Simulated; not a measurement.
# Tm3C2: what a guessed cell relaxes into, part 2 of 2

The task: take a trial cell of Tm3C2 to zero force and stress.

DFT PBE, scalar-relativistic, plane waves, PAW; 4f electrons in the core of a trivalent norm-conserving potential. Earlier steps stand in the parts before.

### Step 4. Full relaxation

The end of the coarse run is made exact in the group found at a tolerance of 0.06 Å and reduced to its primitive cell.

The input, input.yaml:

```yaml
crystal:
  lattice:
    - [3.9269659728, 0.0, 0.0]
    - [-1.9634829864, 3.4008522923, 0.0]
    - [0.0, 0.0, 9.5394425368]
  atoms:
    - { symbol: Tm, position: [0.0, 0.0, 0.1620114183] }
    - { symbol: Tm, position: [0.0, 0.0, 0.8379885817] }
    - { symbol: Tm, position: [0.0, 0.0, 0.5] }
    - { symbol: C, position: [0.3333333333, 0.6666666667, 0.5] }
    - { symbol: C, position: [0.6666666667, 0.3333333333, 0.5] }
basis:
  ecutwfc: 690
kpoints:
  mp_grid: { grid: [12, 12, 4] }
hamiltonian:
  xc: pbe
  pseudopotentials:
    kind: paw
    paw: { Tm: "pseudopotentials/pbe/nc/lanthanide_3plus/Tm.nc.paw" }
scf:
  occupations: { method: gaussian, width: 0.1 }
output:
  forces: true
  stress: true
  eigenvalues: true
  write_density: true
  write_potential: true
  elf: true
  volumetric_format: npy
relax:
  adjacent_minimum: "off"
  f_tol: 0.01
  max_steps: 80
  cell: { stress_tol: 0.05 }
```

The run is started by

```bash
$ dft run input.yaml --threads 1 --pin off --max-ram 2560MiB --backend cpu --events-out ev --progress --plain --runs-dir out
```

The program printed:

```text
Warning: RAYON_NUM_THREADS=1 ignored (pool sized by the plan → 1); use --threads N
Tm: read from a norm-conserving record beside PAW files; such a site has no one-centre terms, and under a hybrid no exact exchange with its core (scaled_semilocal), whatever hamiltonian.pseudopotentials.frozen_core_exchange says
Engine: dft, aarch64-unknown-linux-gnu
Pseudopotentials: kind: paw
Pseudopotential: Tm, nc, valence charge 11, recommended cutoff 680.284656 eV (normal), <dir>
Pseudopotential: C, paw, valence charge 4, recommended cutoff 420 eV (normal), C.paw
Functional definition: PBE
  parameter kappa = 0.804
  parameter beta = 0.06672455060314922
  exchange = pbe_x(kappa = kappa, mu = beta*pi^2/3)
  correlation = pbe_c(beta = beta)
Crystal: 5 atoms, lattice volume = 127.400 Å³
Basis set: ecut = 690 eV, 5279 PW (Γ), exchange–correlation on 72×72×180 points (8 copies of the dense FFT grid, shifted against one another)
Bands: 26, of which v1, the nominal top of the filled ones, is band 21 counted from 1 (20 counted from 0)
Symmetry: 24 space group operations
Space group: P6/mmm (ITA 191), of the structure as read, at distance tolerance 5.0e-5 Å
k-points: 57 of 576
Non-local potential: Tm, projectors of the file, l = 0: 2, l = 1: 2, l = 2: 2, l = 3: 1
Non-local potential: C, projectors of the file, l = 0: 2, l = 1: 2, l = 2: 1
PAW form: soft (Blöchl's): semilocal exchange-correlation on the pseudo side does not see the compensation charge
PAW one-centre angular grid: C, 110 points (default); XC on 64 Gauss nodes
Initial density: superposition of atomic densities (chi_scale 0.1, normalization cell, long waves 26 % of neutral atoms (reshape's long-wave potential 1.26 eV rms, cloud 2.66 Å wide))
Initial wavefunctions: pseudopotential atomic-orbital guess
Functional: x = pbe(κ = 0.804, μ = 0.2195149727645171), c = pbe(β = 0.06672455060314922)
SCF iter   1: F=—  HF=-4238.860592 eV  |F-HF|=—  |Δ(HF+E_count)|=         —  Δρ=4.94e-2  dr2=3.38e1  ethr=3.10e-3  ⟨swp⟩=5.5  Hψ=6558  notcnv=0
preconditioner: auto → Kerker (q_TF=auto, 2.259 Å⁻¹)  [metal: Δε(μ)=0.072 eV  Ē_g=4.490 eV  σ=0.100 eV  W_gap=0.36  n_scr=24 (ndim 8)  ℏωp=13.6 eV  f_vac=0.000  D(μ)=1.38/eV (n_scr^D=4)]
SCF iter   2: F=—  HF=-4237.221599 eV  |F-HF|=—  |Δ(HF+E_count)|=    1.64e0  Δρ=1.66e-2  dr2=3.67e0  ethr=3.10e-3  ⟨swp⟩=3.0  Hψ=2555  notcnv=0  defer=43
SCF iter   3: F=—  HF=-4236.899504 eV  |F-HF|=—  |Δ(HF+E_count)|=   3.22e-1  Δρ=1.07e-2  dr2=5.98e-1  ethr=3.10e-3  ⟨swp⟩=2.6  Hψ=2277  notcnv=0  defer=21
SCF iter   4: F=—  HF=-4236.770412 eV  |F-HF|=—  |Δ(HF+E_count)|=   1.29e-1  Δρ=5.83e-3  dr2=2.84e-1  ethr=1.46e-3  ⟨swp⟩=3.0  Hψ=2276  notcnv=0  defer=19
SCF iter   5: F=—  HF=-4236.756153 eV  |F-HF|=—  |Δ(HF+E_count)|=   1.43e-2  Δρ=2.04e-3  dr2=1.86e-2  ethr=6.92e-4  ⟨swp⟩=1.4  Hψ=1775  notcnv=0  defer=15
SCF iter   6: F=—  HF=-4236.755204 eV  |F-HF|=—  |Δ(HF+E_count)|=   9.49e-4  Δρ=5.40e-4  dr2=2.80e-3  ethr=4.53e-5  ⟨swp⟩=1.6  Hψ=1683  notcnv=0  defer=13
SCF iter   7: F=—  HF=-4236.755109 eV  |F-HF|=—  |Δ(HF+E_count)|=   9.49e-5  Δρ=1.95e-4  dr2=2.06e-4  ethr=6.83e-6  ⟨swp⟩=1.1  Hψ=1473  notcnv=0  defer=13
SCF iter   8: F=—  HF=-4236.755101 eV  |F-HF|=—  |Δ(HF+E_count)|=   8.32e-6  Δρ=3.74e-5  dr2=5.37e-6  ethr=5.02e-7  ⟨swp⟩=1.9  Hψ=1690  notcnv=0  defer=13
SCF iter   9: F=—  HF=-4236.755045 eV  |F-HF|=—  |Δ(HF+E_count)|=   5.57e-5  Δρ=6.30e-6  dr2=2.41e-7  ethr=1.31e-8  ⟨swp⟩=2.0  Hψ=1854  notcnv=0  defer=13
SCF iter  10: F=-4236.755045 eV  HF=-4236.755045 eV  |F-HF|=1.61e-8  |Δ(HF+E_count)|=   9.87e-9  Δρ=2.43e-6  dr2=1.99e-8  ethr=2.44e-10  ⟨swp⟩=11.9  Hψ=10262  notcnv=0
SCF 1 converged in 10 iterations: F = -4236.755045 eV  dr2 = 1.99e-8
relax step   1: F+E_penalty+E_count = -4236.75504503 eV  Δ(F+E_penalty+E_count) = +0.000e0 eV  max|allowed force component| = 4.497e-2 eV/Å  Δτ_max = 0.0000 Å  P = +0.230 GPa  Ω = 127.400 Å³  (10 SCF iters, dr2 threshold 1.00e-7 eV, accepted)
Crystal: 5 atoms, lattice volume = 127.554 Å³
Basis set: ecut = 690 eV, 5267 PW (Γ), exchange–correlation on 72×72×180 points (8 copies of the dense FFT grid, shifted against one another)
Initial density: handed on by an earlier stage of this run
Initial wavefunctions: those handed on with the density
iter 1 solved again at ethr=6.51e-6 eV; its pass at ethr=3.10e-3 eV (dr2=2.67e-3 eV) is discarded
SCF iter   1: F=—  HF=-4236.760568 eV  |F-HF|=—  |Δ(HF+E_count)|=         —  Δρ=1.14e-3  dr2=2.95e-3  ethr=6.51e-6  ⟨swp⟩=2.4  Hψ=8727  notcnv=0
preconditioner: auto → Kerker (q_TF=auto, 2.258 Å⁻¹)  [metal: Δε(μ)=0.033 eV  Ē_g=4.722 eV  σ=0.100 eV  W_gap=0.18  n_scr=24 (ndim 8)  ℏωp=13.6 eV  f_vac=0.000  D(μ)=5.20/eV (n_scr^D=50)]
SCF iter   2: F=—  HF=-4236.760095 eV  |F-HF|=—  |Δ(HF+E_count)|=   4.72e-4  Δρ=5.99e-4  dr2=9.30e-4  ethr=6.51e-6  ⟨swp⟩=1.1  Hψ=1486  notcnv=0
SCF iter   3: F=—  HF=-4236.759869 eV  |F-HF|=—  |Δ(HF+E_count)|=   2.26e-4  Δρ=1.67e-4  dr2=8.62e-5  ethr=2.27e-6  ⟨swp⟩=1.4  Hψ=1509  notcnv=0
SCF iter   4: F=—  HF=-4236.759790 eV  |F-HF|=—  |Δ(HF+E_count)|=   7.93e-5  Δρ=3.91e-5  dr2=3.14e-6  ethr=2.10e-7  ⟨swp⟩=1.6  Hψ=1565  notcnv=0
iter 5 did not close the SCF: its close was put off for the readings that it lacked (scf_convergence_deferred on its scf_iter line)
SCF iter   5: F=-4236.759790 eV  HF=-4236.759790 eV  |F-HF|=4.86e-8  |Δ(HF+E_count)|=   9.20e-8  Δρ=7.38e-6  dr2=1.27e-7  ethr=7.66e-9  ⟨swp⟩=2.3  Hψ=2126  notcnv=0
SCF iter   6: F=-4236.759790 eV  HF=-4236.759790 eV  |F-HF|=9.82e-11  |Δ(HF+E_count)|=   1.13e-8  Δρ=1.78e-6  dr2=5.61e-9  ethr=3.09e-10  ⟨swp⟩=6.9  Hψ=9353  notcnv=0
SCF 2 converged in 6 iterations: F = -4236.759790 eV  dr2 = 5.61e-9
relax step   2: F+E_penalty+E_count = -4236.75978986 eV  Δ(F+E_penalty+E_count) = -4.745e-3 eV  max|allowed force component| = 3.793e-2 eV/Å  Δτ_max = 0.0055 Å  P = -0.036 GPa  Ω = 127.554 Å³  energy of the carried Pulay correction = -2.232e-4 eV  (6 SCF iters, dr2 threshold 5.00e-7 eV, accepted)
Crystal: 5 atoms, lattice volume = 127.362 Å³
Basis set: ecut = 690 eV, 5243 PW (Γ), exchange–correlation on 72×72×180 points (8 copies of the dense FFT grid, shifted against one another)
iter 1 solved again at ethr=1.98e-5 eV; its pass at ethr=3.10e-3 eV (dr2=8.10e-3 eV) is discarded
SCF iter   1: F=—  HF=-4236.761193 eV  |F-HF|=—  |Δ(HF+E_count)|=         —  Δρ=7.67e-4  dr2=8.20e-3  ethr=1.98e-5  ⟨swp⟩=2.1  Hψ=7415  notcnv=0
preconditioner: auto → Kerker (q_TF=auto, 2.259 Å⁻¹)  [metal: Δε(μ)=0.019 eV  Ē_g=4.730 eV  σ=0.100 eV  W_gap=0.11  n_scr=24 (ndim 8)  ℏωp=13.6 eV  f_vac=0.000  D(μ)=5.56/eV (n_scr^D=50)]
SCF iter   2: F=—  HF=-4236.760862 eV  |F-HF|=—  |Δ(HF+E_count)|=   3.30e-4  Δρ=2.94e-4  dr2=5.57e-4  ethr=1.98e-5  ⟨swp⟩=1.0  Hψ=1482  notcnv=0
SCF iter   3: F=—  HF=-4236.760807 eV  |F-HF|=—  |Δ(HF+E_count)|=   5.51e-5  Δρ=1.16e-4  dr2=7.82e-5  ethr=1.36e-6  ⟨swp⟩=1.2  Hψ=1491  notcnv=0
SCF iter   4: F=—  HF=-4236.760739 eV  |F-HF|=—  |Δ(HF+E_count)|=   6.84e-5  Δρ=2.39e-5  dr2=1.65e-6  ethr=1.91e-7  ⟨swp⟩=1.9  Hψ=1723  notcnv=0
SCF iter   5: F=—  HF=-4236.760738 eV  |F-HF|=—  |Δ(HF+E_count)|=   1.51e-7  Δρ=5.87e-6  dr2=2.78e-7  ethr=4.02e-9  ⟨swp⟩=2.6  Hψ=2413  notcnv=0
SCF iter   6: F=-4236.760738 eV  HF=-4236.760738 eV  |F-HF|=2.83e-9  |Δ(HF+E_count)|=   1.52e-8  Δρ=1.50e-6  dr2=6.54e-9  ethr=3.72e-10  ⟨swp⟩=10.2  Hψ=9554  notcnv=0
SCF 3 converged in 6 iterations: F = -4236.760738 eV  dr2 = 6.54e-9
relax step   3: F+E_penalty+E_count = -4236.76073836 eV  Δ(F+E_penalty+E_count) = -9.485e-4 eV  max|allowed force component| = 7.739e-3 eV/Å  Δτ_max = 0.0059 Å  P = -0.047 GPa  Ω = 127.362 Å³  energy of the carried Pulay correction = +5.493e-5 eV  (6 SCF iters, dr2 threshold 1.52e-7 eV, accepted)
Crystal: 5 atoms, lattice volume = 127.234 Å³
iter 1 solved again at ethr=3.59e-7 eV; its pass at ethr=3.10e-3 eV (dr2=1.47e-4 eV) is discarded
SCF iter   1: F=—  HF=-4236.761018 eV  |F-HF|=—  |Δ(HF+E_count)|=         —  Δρ=1.22e-4  dr2=1.48e-4  ethr=3.59e-7  ⟨swp⟩=2.3  Hψ=7602  notcnv=0
preconditioner: auto → Kerker (q_TF=auto, 2.259 Å⁻¹)  [metal: Δε(μ)=0.027 eV  Ē_g=4.728 eV  σ=0.100 eV  W_gap=0.15  n_scr=24 (ndim 8)  ℏωp=13.6 eV  f_vac=0.000  D(μ)=5.33/eV (n_scr^D=50)]
SCF iter   2: F=—  HF=-4236.761020 eV  |F-HF|=—  |Δ(HF+E_count)|=   2.13e-6  Δρ=4.75e-5  dr2=9.23e-6  ethr=3.59e-7  ⟨swp⟩=1.0  Hψ=1482  notcnv=0
SCF iter   3: F=—  HF=-4236.761019 eV  |F-HF|=—  |Δ(HF+E_count)|=   1.58e-6  Δρ=1.91e-5  dr2=1.29e-6  ethr=2.25e-8  ⟨swp⟩=1.2  Hψ=1491  notcnv=0
SCF iter   4: F=—  HF=-4236.760956 eV  |F-HF|=—  |Δ(HF+E_count)|=   6.32e-5  Δρ=4.11e-6  dr2=4.37e-8  ethr=3.13e-9  ⟨swp⟩=1.9  Hψ=1719  notcnv=0
SCF iter   5: F=—  HF=-4236.760956 eV  |F-HF|=—  |Δ(HF+E_count)|=  7.80e-10  Δρ=1.31e-6  dr2=9.73e-9  ethr=1.07e-10  ⟨swp⟩=2.4  Hψ=2510  notcnv=0
SCF iter   6: F=-4236.760956 eV  HF=-4236.760956 eV  |F-HF|=1.40e-10  |Δ(HF+E_count)|=  3.47e-10  Δρ=2.57e-7  dr2=2.95e-10  ethr=1.62e-11  ⟨swp⟩=7.1  Hψ=7340  notcnv=0
SCF 4 converged in 6 iterations: F = -4236.760956 eV  dr2 = 2.95e-10
relax step   4: F+E_penalty+E_count = -4236.76095555 eV  Δ(F+E_penalty+E_count) = -2.172e-4 eV  max|allowed force component| = 1.093e-4 eV/Å  Δτ_max = 0.0012 Å  P = -0.008 GPa  Ω = 127.234 Å³  energy of the carried Pulay correction = +2.397e-4 eV  (6 SCF iters, dr2 threshold 6.63e-9 eV, accepted)
Basis set: ecut = 690 eV, 5243 PW (Γ), exchange–correlation on 72×72×162 points (8 copies of the dense FFT grid, shifted against one another)
Initial wavefunctions: pseudopotential atomic-orbital guess (no wavefunctions were taken with the density)
iter 1 solved again at ethr=4.09e-7 eV; its pass at ethr=3.10e-3 eV (dr2=1.68e-4 eV) is discarded
SCF iter   1: F=—  HF=-4236.760859 eV  |F-HF|=—  |Δ(HF+E_count)|=         —  Δρ=4.88e-5  dr2=1.82e-7  ethr=4.09e-7  ⟨swp⟩=3.2  Hψ=10186  notcnv=0
eigensolver tolerance schedule: the retry pair's looser diagonalisation over-reported the residual by 920.56 of it (diagonalisation noise at 0.14 of the residual, at the tolerance the schedule requests for it); recorded, not acted on — ethr = c·dr2/N_el stays at c = 1.0e-1
preconditioner: auto → Kerker (q_TF=auto, 2.259 Å⁻¹)  [metal: Δε(μ)=0.028 eV  Ē_g=4.728 eV  σ=0.100 eV  W_gap=0.16  n_scr=24 (ndim 8)  ℏωp=13.6 eV  f_vac=0.000  D(μ)=5.29/eV (n_scr^D=50)]
SCF iter   2: F=—  HF=-4236.760909 eV  |F-HF|=—  |Δ(HF+E_count)|=   5.00e-5  Δρ=2.53e-5  dr2=4.83e-8  ethr=4.44e-10  ⟨swp⟩=2.6  Hψ=2774  notcnv=0
SCF iter   3: F=—  HF=-4236.760909 eV  |F-HF|=—  |Δ(HF+E_count)|=   2.63e-7  Δρ=8.39e-7  dr2=3.51e-9  ethr=1.18e-10  ⟨swp⟩=2.0  Hψ=2462  notcnv=0
SCF iter   4: F=—  HF=-4236.760909 eV  |F-HF|=—  |Δ(HF+E_count)|=  1.11e-10  Δρ=3.52e-7  dr2=4.05e-10  ethr=8.56e-12  ⟨swp⟩=1.0  Hψ=1483  notcnv=0
iter 5 did not close the SCF: its close was put off for the readings that it lacked (scf_convergence_deferred on its scf_iter line)
SCF iter   5: F=-4236.760909 eV  HF=-4236.760909 eV  |F-HF|=2.73e-11  |Δ(HF+E_count)|=  1.64e-11  Δρ=6.44e-8  dr2=3.28e-11  ethr=1.00e-12  ⟨swp⟩=1.4  Hψ=1512  notcnv=0
SCF iter   6: F=-4236.760909 eV  HF=-4236.760909 eV  |F-HF|=0.00e0  |Δ(HF+E_count)|=  9.09e-13  Δρ=2.53e-8  dr2=8.41e-13  ethr=1.00e-12  ⟨swp⟩=5.0  Hψ=6175  notcnv=0
SCF 5 converged in 6 iterations: F = -4236.760909 eV  dr2 = 8.41e-13
relax step   5: F+E_penalty+E_count = -4236.76090886 eV  Δ(F+E_penalty+E_count) = +4.668e-5 eV  max|allowed force component| = 9.166e-5 eV/Å  Δτ_max = 0.0000 Å  P = -0.009 GPa  Ω = 127.234 Å³  stress off target by 3.83e-2 GPa  SCF on the basis re-selected at this cell (its energy is not comparable with the rows above)  (6 SCF iters)
basis re-selected at this cell: Δ(F+E_penalty+E_count) = +4.668e-5 eV, ΔP = -0.001 GPa vs the last step (what re-selecting the basis moved, of the pressure what is left beyond the Pulay correction that the steps carried, after the strain that the cell walked since its last selection, with what the two solves' SCF thresholds leave and, on support functions, any second-order correction that the steps lacked; it is no measure of the basis error at this ecutwfc). The dense FFT grid was sized anew with the basis: this SCF ran on 36×36×81 points, the steps before it on 36×36×90, so part of this shift can come from that change (see relax.cell in the input reference). This SCF's stress stands 3.83e-2 GPa from its target on what of the cell is left free (relax.cell.stress_tol is 5.00e-2 GPa) and its largest allowed force component is 9.17e-5 eV/Å (relax.f_tol is 1.00e-2 eV/Å): within both
SCF converged after 6 iterations
Free energy (F): -4236.760909 eV
Harris-Foulkes:  -4236.760909 eV  (|F-HF|=0.00e0)
Internal energy: -4236.734435 eV  (E = F + TS)
E sigma→0 (E₀):  -4236.747672 eV
Entropy (-TS):   -0.026474 eV (-5.295 meV/atom)
Fermi energy:    7.799440 eV
--- Per-component energies (eV) ---
  E_band       = -526.410018
  E_kinetic    = 1094.809046
  E_local      = -2661.356866  (includes V_loc(G=0)·N_el)
  E_nonlocal   = 3.928402
  E_hartree    = 894.411317
  E_xc         = -1040.877790
  E_vxc        = -742.862245  (∫ρ·V_xc dr)
  E_paw        = -195.694459  (= ΣΔE_a)
  E_vpaw       = -9.750971  (= ΣTr[D̂ρ^β])
  E_aug_tail   = 0.000001  (compensation charges beyond the density's cutoff)
  E_ewald      = -2331.954086
  E_smearing   = -0.026474  (= −TS)
  E_closure    = -0.000000  (closes the sum)
  Σ components = -4236.760909   (vs F -4236.760909, Δ=0.00e0)
--- Forces (eV/Å), atoms counted from 1 ---
  atom   1  Tm    -0.00000000    -0.00000000    -0.00009166
  atom   2  Tm     0.00000000     0.00000000     0.00009166
  atom   3  Tm    -0.00000000     0.00000000     0.00000000
  atom   4  C      0.00000000     0.00000000    -0.00000000
  atom   5  C     -0.00000000    -0.00000000     0.00000000
  max |Σ_I F_I| component: 4.43e-16 eV/Å
--- Stress (GPa, compression-positive) ---
        0.005539      -0.000000      -0.000000
       -0.000000       0.005539      -0.000000
       -0.000000      -0.000000      -0.038268
  P = ⅓ Tr σ = -0.0091 GPa (-0.091 kbar)
--- Band table (eV; the first three rows and the last of 57) ---
  k-point 0: bands = ["-45.9177", "-45.8863", "-43.4403", "-18.8742", "-18.6005", "-18.6005", "-18.5529", "-18.5529", "-18.4512", "-16.5173", "-16.4903", "-16.4903", "-4.7903", "1.8507", "2.7927", "2.7927", "3.5231", "3.8456", "6.4296", "7.1567", "8.3709", "9.3393", "9.3393", "9.4614", "9.8379", "9.8379"]
  k-point 1: bands = ["-45.9177", "-45.8864", "-43.4403", "-18.8840", "-18.6006", "-18.6006", "-18.5530", "-18.5530", "-18.4378", "-16.5216", "-16.4904", "-16.4904", "-4.7898", "1.8508", "2.7928", "2.7928", "3.2861", "4.3153", "5.9498", "7.4292", "8.2926", "9.3265", "9.3265", "9.4611", "9.7395", "9.7395"]
  k-point 2: bands = ["-45.9176", "-45.8864", "-43.4403", "-18.8935", "-18.6004", "-18.6004", "-18.5532", "-18.5532", "-18.4248", "-16.5258", "-16.4904", "-16.4904", "-4.7893", "1.8508", "2.7928", "2.7928", "3.1706", "4.9844", "5.2282", "7.8635", "7.9440", "9.3145", "9.3145", "9.4609", "9.6434", "9.6434"]
  k-point 56: bands = ["-45.9131", "-45.8820", "-43.4315", "-18.8744", "-18.6795", "-18.6795", "-18.6278", "-18.6278", "-18.4118", "-16.7395", "-16.7395", "-16.4940", "-1.6348", "-1.6348", "2.7415", "5.3355", "5.3355", "7.2611", "7.3662", "7.3662", "7.8516", "7.8516", "8.0777", "8.5792", "8.5792", "9.3598"]
--- Relaxed structure (4 steps of the walk, 4 accepted, 1 SCFs on fresh bases) ---
  F+E_penalty+E_count = -4236.76090886 eV   max|allowed force component| = 9.166e-5 eV/Å   (the final SCF, on the basis selected at the relaxed cell)
  cell:  # Å, volume = 127.2339 Å³
    - [3.944224183071577, 1.202444322219174e-33, 3.131365422445765e-36]
    - [-1.9721120915357886, 3.4157983407609107, -5.633445717778218e-36]
    - [7.606758173050739e-36, -1.1410137259576109e-35, 9.443850221876609]
  atoms:
    - { symbol: Tm, position: [-6.59337392744288e-35, -1.057108313022973e-34, 0.16218416889197845] }
    - { symbol: Tm, position: [-1.967169755072298e-34, -1.0571083130229733e-34, 0.8378158311080213] }
    - { symbol: Tm, position: [-5.614289344114812e-34, -1.812185679467954e-34, 0.49999999999999994] }
    - { symbol: C, position: [0.3333333333333333, 0.6666666666666667, 0.49999999999999994] }
    - { symbol: C, position: [0.6666666666666666, 0.3333333333333333, 0.49999999999999994] }
```

Wall time 92 s (1 thread of Arm Neoverse V2, shared host); peak memory 0.6 GiB.

The steps of the relaxation:

```
step  energy from step 1 (eV/cell)  largest force component (eV/Å)  pressure (GPa)  volume (Å³)
   1                        0.0000                          0.0450            0.23       127.40
   2                       -0.0047                          0.0379           -0.04       127.55
   3                       -0.0057                          0.0077           -0.05       127.36
   4                       -0.0059                          0.0001           -0.01       127.23
   5                       -0.0059                          0.0001           -0.01       127.23
```

Step 1 is the start. Step 5 repeats the geometry before it on a plane-wave basis chosen anew for that cell, so its energy need not be comparable with the rows above.

|  | before | after | change |
| --- | --- | --- | --- |
| a (Å) | 3.927 | 3.944 | +0.4 % |
| b (Å) | 3.927 | 3.944 | +0.4 % |
| c (Å) | 9.539 | 9.444 | -1.0 % |
| volume (Å³/atom) | 25.48 | 25.45 | -0.1 % |
| shortest distance (Å) | 2.267 | 2.277 | +0.4 % |
| space group (0.01 Å) | P6/mmm | P6/mmm | same |

The run keeps the 24 symmetry operations of the start, so it could not have lowered the symmetry.

Density in a lattice plane of the grid's cell (edges 3.94 and 3.94 Å, at 0.500 of the third edge), which holds Tm and C.

Values in e/Å³, 12 rows by 12 columns:
```
2.84 2.94 1.21 0.40 0.44 0.57 0.57 0.43 0.41 1.06 3.07 3.00
2.59 1.21 0.51 0.59 0.95 1.14 0.94 0.57 0.48 1.06 2.52 3.07
0.63 0.40 0.59 1.18 1.59 1.58 1.18 0.59 0.40 0.62 1.06 1.06
0.32 0.44 0.95 1.59 1.55 1.55 0.94 0.44 0.32 0.40 0.48 0.41
0.36 0.57 1.14 1.58 1.55 1.15 0.57 0.38 0.44 0.59 0.57 0.43
0.40 0.57 0.94 1.18 0.94 0.57 0.40 0.57 0.94 1.18 0.94 0.57
0.36 0.43 0.57 0.59 0.44 0.38 0.57 1.15 1.55 1.58 1.14 0.57
0.32 0.41 0.48 0.40 0.32 0.44 0.94 1.55 1.55 1.59 0.95 0.44
0.63 1.06 1.06 0.62 0.40 0.59 1.18 1.58 1.59 1.18 0.59 0.40
2.59 3.07 2.52 1.06 0.48 0.57 0.94 1.14 0.95 0.59 0.51 1.21
2.84 3.00 3.07 1.06 0.41 0.43 0.57 0.57 0.44 0.40 1.21 2.94
1.27 2.84 2.59 0.63 0.32 0.36 0.40 0.36 0.32 0.63 2.59 2.84
```
Columns run along the first of these edges and rows up along the second, over one cell in 12 and 12 even steps from the bottom left corner. Atoms in the plane (fractional): Tm at (1.00, 1.00), C at (0.33, 0.67), C at (0.67, 0.33).

ELF in the same plane.

Values, 12 rows by 12 columns:
```
0.49 0.81 0.56 0.18 0.48 0.66 0.67 0.47 0.19 0.58 0.83 0.55
0.83 0.56 0.26 0.58 0.77 0.77 0.79 0.58 0.22 0.58 0.84 0.83
0.33 0.18 0.58 0.78 0.47 0.48 0.78 0.58 0.18 0.31 0.58 0.58
0.18 0.48 0.77 0.47 0.10 0.46 0.79 0.48 0.18 0.18 0.22 0.19
0.36 0.66 0.77 0.48 0.46 0.75 0.67 0.42 0.48 0.58 0.58 0.47
0.44 0.67 0.79 0.78 0.79 0.67 0.45 0.67 0.79 0.78 0.79 0.67
0.36 0.47 0.58 0.58 0.48 0.42 0.67 0.75 0.46 0.48 0.77 0.66
0.18 0.19 0.22 0.18 0.18 0.48 0.79 0.46 0.10 0.47 0.77 0.48
0.33 0.58 0.58 0.31 0.18 0.58 0.78 0.48 0.47 0.78 0.58 0.18
0.83 0.83 0.84 0.58 0.22 0.58 0.79 0.77 0.77 0.58 0.26 0.56
0.49 0.55 0.83 0.58 0.19 0.47 0.67 0.66 0.48 0.18 0.56 0.81
0.02 0.49 0.83 0.33 0.18 0.36 0.44 0.36 0.18 0.33 0.83 0.49
```
Columns run along the first of these edges and rows up along the second, over one cell in 12 and 12 even steps from the bottom left corner. Atoms in the plane (fractional): Tm at (1.00, 1.00), C at (0.33, 0.67), C at (0.67, 0.33).

Both are smooth fields of the valence electrons: close to the nuclei they are not physical.

Outside the cores ELF peaks at 0.83 beside C, off the lines to its neighbours, 0.8 Å from C; 0.62 between the atoms, 2.3 Å from Tm.

### Step 5. Results

This closing draws on all 2 parts. Changes of volume or cell count from the first structure of part 1.

| quantity | value |
| --- | --- |
| symmetry at the end (tolerance 0.05 Å) | space group P6/mmm (No. 191) |
| conventional cell | a = 3.944 Å, b = 3.944 Å, c = 9.444 Å, α = 90.00°, β = 90.00°, γ = 120.00° |
| volume | 25.45 Å³/atom |
| energy over the elements | +1.74 eV/atom |
| gap on the mesh | none (metal) |

**Reading.** The space group P6/mmm (No. 191) is kept, and the volume per atom grows by 14.8 % from the first guess. The formation energy is positive, so the separate elements lie lower. No finished test with a distortion of lower symmetry is shown, so the end may be a saddle point. The runs treat Tm without spin-orbit coupling. The lanthanide's 4f electrons sit in the core of its potential, so it is trivalent by construction and shows no f bands or moments.

